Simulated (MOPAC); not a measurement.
# C2H4Ge (SMILES C#[C][GeH3]), step by step

Wanted: a structure relaxation (singlet C2H4Ge, PM6), then vibrational wavenumbers (singlet C2H4Ge, PM6), then energy and one-electron properties (singlet C2H4Ge, PM6), then the energy (doublet C2H4Ge+, PM6), then a structure relaxation (doublet C2H4Ge+, PM6) of C2H4Ge. 

Program for the calculation: MOPAC 23.2.5.

8 further runs of the same task are left out: 3 that didn't finish, 5 set aside as unsound or not needed.

## (1) Starting point

C2H4Ge: 7 atoms, total charge 0, spin state singlet. SMILES: `C#[C][GeH3]`. All atoms were displaced at random from a relaxed shape. The run starts from this shape.

Bond lengths: C1–C2 1.046 Å, C2–Ge3 1.904 Å, C1–H4 1.066 Å, Ge3–H5 1.439 Å, Ge3–H6 1.747 Å, Ge3–H7 1.504 Å. Angles: C1–C2–Ge3 172.7°, C2–C1–H4 176.9°, C2–Ge3–H5 110.7°, C2–Ge3–H6 104.5°, C2–Ge3–H7 116.2°, H5–Ge3–H6 106.5°, H5–Ge3–H7 110.3°, H6–Ge3–H7 108.0°.

## (2) A geometry optimisation at PM6 (run 1)

c2h4ge.mop

```
PM6 CYCLES=300 EF SINGLET PRECISE GNORM=0.05 AUX(PRECISION=6) T=10M THREADS=1
C2H4Ge charge 0

C     -0.803560    -1.770196     0.105149
C     -0.449625    -0.790197     0.018705
Ge     0.415290     0.896946    -0.160703
H     -1.197126    -2.752337     0.236476
H      0.069246     1.515779    -1.412678
H     -0.291554     1.885842     1.093889
H      1.907710     0.902386     0.027974
```

Run with:

```sh
$ mopac c2h4ge.mop
```

c2h4ge.out:

```text
MOPAC v23.2.5
PM6 CALCULATION RESULTS

 *  PM6        - The PM6 Hamiltonian to be used
 *  SINGLET    - SPIN STATE DEFINED AS A SINGLET
 *  PRECISE    - TIGHTER CRITERIA TO BE USED
 *  EF         - USE EF ROUTINE FOR MINIMUM SEARCH
 *  THREADS=1  - MULTI-THREADING NOT USED
 *  CYCLES=    - DO A MAXIMUM OF 300 STEPS
 *  GNORM      - EXIT WHEN GRADIENT NORM DROPS BELOW 0.050
 *  AUX        - OUTPUT AUXILIARY INFORMATION
PM6 CYCLES=300 EF SINGLET PRECISE GNORM=0.05 AUX(PRECISION=6) T=10M THREADS=1
 C2H4Ge charge 0

   ATOM   CHEMICAL          X               Y               Z
  NUMBER   SYMBOL      (ANGSTROMS)     (ANGSTROMS)     (ANGSTROMS)

     1       C         -0.80356000  *  -1.77019600  *   0.10514900  *
     2       C         -0.44962500  *  -0.79019700  *   0.01870500  *
     3      Ge          0.41529000  *   0.89694600  *  -0.16070300  *
     4       H         -1.19712600  *  -2.75233700  *   0.23647600  *
     5       H          0.06924600  *   1.51577900  *  -1.41267800  *
     6       H         -0.29155400  *   1.88584200  *   1.09388900  *
     7       H          1.90771000  *   0.90238600  *   0.02797400  *

          CARTESIAN COORDINATES

    NO.       ATOM           X           Y           Z

     1         C         -0.8036     -1.7702      0.1051
     2         C         -0.4496     -0.7902      0.0187
     3        Ge          0.4153      0.8969     -0.1607
     4         H         -1.1971     -2.7523      0.2365
     5         H          0.0692      1.5158     -1.4127
     6         H         -0.2916      1.8858      1.0939
     7         H          1.9077      0.9024      0.0280

           Empirical Formula: C2 H4 Ge  =     7 atoms

      MOLECULAR POINT GROUP   :   C1

 SINGLET STATE CALCULATION

      RHF CALCULATION, NO. OF DOUBLY OCCUPIED LEVELS = 8

          Geometry optimization using EF

          DIAGONAL MATRIX USED AS START HESSIAN

 CYCLE:     1 TIME:   0.000 TIME LEFT: 10.00M  GRAD.:  1015.789 HEAT:  127.4462
 CYCLE:     2 TIME:   0.004 TIME LEFT: 10.00M  GRAD.:   433.260 HEAT:  86.39451
 CYCLE:     3 TIME:   0.000 TIME LEFT: 10.00M  GRAD.:    60.267 HEAT:  70.37102
 CYCLE:     4 TIME:   0.004 TIME LEFT: 10.00M  GRAD.:    48.869 HEAT:  69.77335
 CYCLE:     5 TIME:   0.000 TIME LEFT: 10.00M  GRAD.:    18.574 HEAT:  68.42344
 CYCLE:     6 TIME:   0.004 TIME LEFT: 10.00M  GRAD.:    17.161 HEAT:  68.17942
 CYCLE:     7 TIME:   0.000 TIME LEFT: 10.00M  GRAD.:    18.412 HEAT:  67.64860
 CYCLE:     8 TIME:   0.004 TIME LEFT: 10.00M  GRAD.:    22.321 HEAT:  67.44116
 CYCLE:     9 TIME:   0.000 TIME LEFT: 10.00M  GRAD.:    18.197 HEAT:  67.36346
 CYCLE:    10 TIME:   0.004 TIME LEFT: 10.00M  GRAD.:     6.200 HEAT:  67.33340
 CYCLE:    11 TIME:   0.000 TIME LEFT: 10.00M  GRAD.:     2.212 HEAT:  67.31808
 CYCLE:    12 TIME:   0.000 TIME LEFT: 10.00M  GRAD.:     1.929 HEAT:  67.31398
 CYCLE:    13 TIME:   0.004 TIME LEFT: 10.00M  GRAD.:     2.217 HEAT:  67.30923
 CYCLE:    14 TIME:   0.000 TIME LEFT: 10.00M  GRAD.:     1.283 HEAT:  67.30557
 CYCLE:    15 TIME:   0.004 TIME LEFT: 10.00M  GRAD.:     0.767 HEAT:  67.30413
 CYCLE:    16 TIME:   0.000 TIME LEFT: 10.00M  GRAD.:     1.241 HEAT:  67.30244
 CYCLE:    17 TIME:   0.004 TIME LEFT: 10.00M  GRAD.:     1.418 HEAT:  67.30130
 CYCLE:    18 TIME:   0.000 TIME LEFT: 10.00M  GRAD.:     0.930 HEAT:  67.29996
 CYCLE:    19 TIME:   0.000 TIME LEFT: 10.00M  GRAD.:     0.497 HEAT:  67.29932
 CYCLE:    20 TIME:   0.004 TIME LEFT: 10.00M  GRAD.:     0.507 HEAT:  67.29865
 CYCLE:    21 TIME:   0.000 TIME LEFT: 10.00M  GRAD.:     0.380 HEAT:  67.29855
 CYCLE:    22 TIME:   0.004 TIME LEFT: 10.00M  GRAD.:     0.206 HEAT:  67.29844
 CYCLE:    23 TIME:   0.000 TIME LEFT: 10.00M  GRAD.:     0.116 HEAT:  67.29842
 CYCLE:    24 TIME:   0.000 TIME LEFT: 10.00M  GRAD.:     0.091 HEAT:  67.29840
 CYCLE:    25 TIME:   0.004 TIME LEFT: 10.00M  GRAD.:     0.065 HEAT:  67.29840
 CYCLE:    26 TIME:   0.000 TIME LEFT: 10.00M  GRAD.:     0.054 HEAT:  67.29839
 CYCLE:    27 TIME:   0.000 TIME LEFT: 10.00M  GRAD.:     0.074 HEAT:  67.29837
 CYCLE:    28 TIME:   0.004 TIME LEFT: 10.00M  GRAD.:     0.066 HEAT:  67.29837
 CYCLE:    29 TIME:   0.000 TIME LEFT: 10.00M  GRAD.:     0.076 HEAT:  67.29835
 CYCLE:    30 TIME:   0.004 TIME LEFT: 10.00M  GRAD.:     0.046 HEAT:  67.29835

     GRADIENT =  0.04634 IS LESS THAN CUTOFF =  0.05000

 -------------------------------------------------------------------------------
 PM6 CYCLES=300 EF SINGLET PRECISE GNORM=0.05 AUX(PRECISION=6) T=10M THREADS=1
 C2H4Ge charge 0

     GEOMETRY OPTIMISED USING EIGENVECTOR FOLLOWING (EF).
     SCF FIELD WAS ACHIEVED

                              PM6 CALCULATION

          FINAL HEAT OF FORMATION =         67.29835 KCAL/MOL =     281.57629 KJ/MOL

          COSMO AREA              =        109.06 SQUARE ANGSTROMS
          COSMO VOLUME            =         95.03 CUBIC ANGSTROMS

          GRADIENT NORM           =          0.04634          =       0.01751 PER ATOM
          IONIZATION POTENTIAL    =         10.855882 EV
          HOMO LUMO ENERGIES (EV) =        -10.856  1.424
          NO. OF FILLED LEVELS    =          8
          MOLECULAR WEIGHT        =        100.6436         POINT GROUP:  C3v

          MOLECULAR DIMENSIONS (Angstroms)

            Atom       Atom       Distance
            H     6    H     4     4.76519
            H     5    H     7     2.52165
            H     5    H     4     2.07975

          SCF CALCULATIONS        =         31

          WALL-CLOCK TIME         =      0.059 SECONDS
          COMPUTATION TIME        =      0.060 SECONDS

   ATOM   CHEMICAL          X               Y               Z
  NUMBER   SYMBOL      (ANGSTROMS)     (ANGSTROMS)     (ANGSTROMS)

     1       C         -0.83982133  *  -1.83920247  *   0.11357710  *
     2       C         -0.35316787  *  -0.74217966  *   0.01636364  *
     3      Ge          0.39272785  *   0.93816059  *  -0.13281288  *
     4       H         -1.25787058  *  -2.78147240  *   0.19696626  *
     5       H          0.02901749  *   1.47577654  *  -1.51307460  *
     6       H         -0.20075043  *   1.79892045  *   0.97772009  *
     7       H          1.90155298  *   0.78113310  *   0.02634722  *

                             CARTESIAN COORDINATES

   1    C       -0.839821327    -1.839202467     0.113577100
   2    C       -0.353167871    -0.742179663     0.016363643
   3   Ge        0.392727846     0.938160589    -0.132812877
   4    H       -1.257870580    -2.781472403     0.196966257
   5    H        0.029017493     1.475776539    -1.513074599
   6    H       -0.200750435     1.798920451     0.977720088
   7    H        1.901552976     0.781133104     0.026347224

           Empirical Formula: C2 H4 Ge  =     7 atoms

      MOLECULAR POINT GROUP   :   C3v

                  EIGENVALUES
 -26.07577 -20.55590 -17.71168 -12.95237 -12.67196 -12.67094 -10.85626 -10.85588
   1.42379   1.67480   1.67499   2.69694   2.69762   3.32951   6.13496   7.26597

              NET ATOMIC CHARGES AND DIPOLE CONTRIBUTIONS

  ATOM NO.   TYPE          CHARGE      No. of ELECS.   s-Pop       p-Pop
    1          C          -0.206704        4.2067     1.15726     3.04945
    2          C          -0.170138        4.1701     1.16254     3.00759
    3         Ge          -0.113654        4.1137     1.17592     2.93773
    4          H           0.188509        0.8115     0.81149
    5          H           0.100657        0.8993     0.89934
    6          H           0.100680        0.8993     0.89932
    7          H           0.100650        0.8993     0.89935
 DIPOLE           X         Y         Z       TOTAL
 POINT-CHG.     0.605     1.363    -0.121     1.496
 HYBRID        -0.236    -0.532     0.047     0.584
 SUM            0.369     0.831    -0.074     0.912

          ATOMIC ORBITAL ELECTRON POPULATIONS

     Atom    s        px        py        pz
    1  C   1.15726   1.01065   1.03356   1.00524
    2  C   1.16254   1.00022   1.00928   0.99809
    3 Ge   1.17592   1.01600   0.87175   1.04998
    4  H   0.81149
    5  H   0.89934
    6  H   0.89932
    7  H   0.89935

 *                    *
 * JOB ENDED NORMALLY *
 *                    *

 TOTAL JOB TIME:             0.06 SECONDS

 == MOPAC DONE ==
```

Run time: 0.08 s. Hardware: 1 thread of Arm Neoverse N1, shared host.

The path in brief:

```
step  energy from the first frame kept (eV)  largest force (eV/Å)
   0                                 0.0000               31.3582
   2                                -2.4750                1.9707
   4                                -2.5595                0.5420
   6                                -2.5931                0.4080
   8                                -2.6054                0.6000
  10                                -2.6074                0.0670
  12                                -2.6078                0.0657
  14                                -2.6080                0.0189
  16                                -2.6081                0.0401
  18                                -2.6082                0.0120
  20                                -2.6082                0.0106
  22                                -2.6083                0.0032
  24                                -2.6083                0.0016
  26                                -2.6083                0.0019
  28                                -2.6083                0.0019
  29                                -2.6083                0.0011
```

After the run. Bond lengths: C1–C2 1.204 Å, C2–Ge3 1.844 Å, C1–H4 1.034 Å, Ge3–H5 1.525 Å, Ge3–H6 1.525 Å, Ge3–H7 1.525 Å. Angles: C1–C2–Ge3 180.0°, C2–C1–H4 180.0°, C2–Ge3–H5 107.3°, C2–Ge3–H6 107.3°, C2–Ge3–H7 107.3°, H5–Ge3–H6 111.5°, H5–Ge3–H7 111.5°, H6–Ge3–H7 111.5°.

## (3) Vibrational wavenumbers at PM6 (run 2)

job.mop

```
pm6 thermo singlet force let threads=1 aux(precision=6)
C2H4Ge

C     -0.839821 1    -1.839202 1     0.113577 1
C     -0.353168 1    -0.742180 1     0.016364 1
Ge     0.392728 1     0.938161 1    -0.132813 1
H     -1.257871 1    -2.781472 1     0.196966 1
H      0.029017 1     1.475777 1    -1.513075 1
H     -0.200750 1     1.798920 1     0.977720 1
H      1.901553 1     0.781133 1     0.026347 1
```

Run with:

```sh
$ mopac job.mop
```

job.out (excerpt; [...] marks lines left out):

```text
MOPAC v23.2.5
PM6 CALCULATION RESULTS
[...]
           Empirical Formula: C2 H4 Ge  =     7 atoms
      MOLECULAR POINT GROUP   :   C3v
[...]
 DIPOLE           X         Y         Z       TOTAL
 POINT-CHG.     1.496     0.001     0.000     1.496
 HYBRID        -0.584    -0.000     0.000     0.584
 SUM            0.912     0.001     0.000     0.912
          GRADIENT NORM =   0.04824
[...]
          ZERO POINT ENERGY      26.461 KCAL/MOL
[...]
 FREQUENCY           278.71         C 1 -- C 2         +45.0% (132.8%)      0.0%
[...]
 FREQUENCY           566.11         C 2 -- Ge3         +41.6% (186.3%)    100.0%
[...]
 FREQUENCY          2270.17         Ge3 -- H 6         +60.5% ( 78.8%)     99.9%
[...]
 FREQUENCY          2323.41         C 1 -- C 2         +54.7% ( 87.6%)    100.0%
[...]
 FREQUENCY          2367.14         Ge3 -- H 5         +26.5% ( 51.6%)     99.7%
[...]
 FREQUENCY          2882.23         C 1 -- H 4         +86.2% ( 97.2%)    100.0%
[...]
   TEMP. (K)   PARTITION FUNCTION   H.O.F.    ENTHALPY  HEAT CAPACITY ENTROPY
                                   KCAL/MOL   CAL/MOLE    CAL/K/MOL  CAL/K/MOL
 298.00  VIB.     0.2445D+01                  1117.7324     9.7715     5.5278
         ROT.     0.8731D+04                   888.2803     2.9808    21.0139
         INT.     0.2135D+05                  2006.0127    12.7523    26.5417
         TRA.     0.9761D+27                  1480.4672     4.9680    39.7349
         TOT.                       67.298    3486.4798    17.7203    66.2766
 200.00  VIB.     0.1422D+01                   361.2684     5.5172     2.5063
         ROT.     0.4800D+04                   596.1613     2.9808    19.8252
[...]
           FORCE CONSTANT IN CARTESIAN COORDINATES (Millidynes/A)
    ATOM   CHEMICAL       X               Y               Z
   NUMBER   SYMBOL  FORCE CONSTANT  FORCE CONSTANT  FORCE CONSTANT
      1       C       23.317641        1.087113        1.087112
      2       C       22.986671        0.874441        0.874440
      3      Ge        4.511066        4.284808        4.284808
      4       H        4.419390        0.346735        0.346734
      5       H        0.517915        0.291491        2.782202
      6       H        0.518236        2.482204        0.591168
      7       H        0.517710        1.836786        1.237111
[...]
 * JOB ENDED NORMALLY *
[...]
```

Run time: 0.08 s. Hardware: 1 thread of Arm Neoverse N1, shared host.

[end of part 1 of 2]
